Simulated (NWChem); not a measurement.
System: 1-butanol (C4H10O); SMILES OCCCC

The following NWChem deck was run.

```
start job
memory heap 200 mb stack 900 mb global 1100 mb
geometry units angstroms noautosym nocenter noautoz
  C      0.337272    -2.511097     0.000034
  C     -0.508022    -1.232948    -0.001599
  C      0.340661     0.044386     0.000277
  C     -0.495642     1.317627    -0.000648
  O      0.393182     2.429640     0.000818
  H      0.985628    -2.557643    -0.883475
  H     -0.293442    -3.407456    -0.000996
  H      0.982493    -2.557478     0.885843
  H     -1.170799    -1.233402     0.875652
  H     -1.167123    -1.233249    -0.881611
  H      0.995931     0.060401     0.881451
  H      0.998777     0.060993    -0.878774
  H     -1.152064     1.332660     0.886251
  H     -1.149774     1.333049    -0.889236
  H     -0.139847     3.238784     0.002528
end
basis spherical
  * library pcsseg-1
end
dft
  xc kt2
  iterations 150
end
property
  shielding 11 1 2 3 4 5 6 7 9 11 13 15
  efieldgrad
end
task dft property
```

Geometry: optimised at B3LYP/6-31G* (spherical d).

GIAO values for the isolated, static molecule; σ is the absolute isotropic shielding, δ = σ(reference) − σ with the isolated reference molecule computed at the same levels (13C: tetramethylsilane, 1H: tetramethylsilane, 17O: water).

Atoms are numbered as in the input.

### Question
Predict the main results of this run. (KT2/pcSseg-1, GIAO.) Quantities: δ C1 (ppm); δ C2 (ppm); δ C3 (ppm); δ C4 (ppm); δ O5 (ppm); δ H6 (rotor mean) (ppm); δ H9 (ppm).

### Answer
```yaml
"δ C1 (ppm)": 16.8
"δ C2 (ppm)": 23.4
"δ C3 (ppm)": 38.2
"δ C4 (ppm)": 69.9
"δ O5 (ppm)": 38.1
"δ H6 (rotor mean) (ppm)": 1.04
"δ H9 (ppm)": 1.10
```
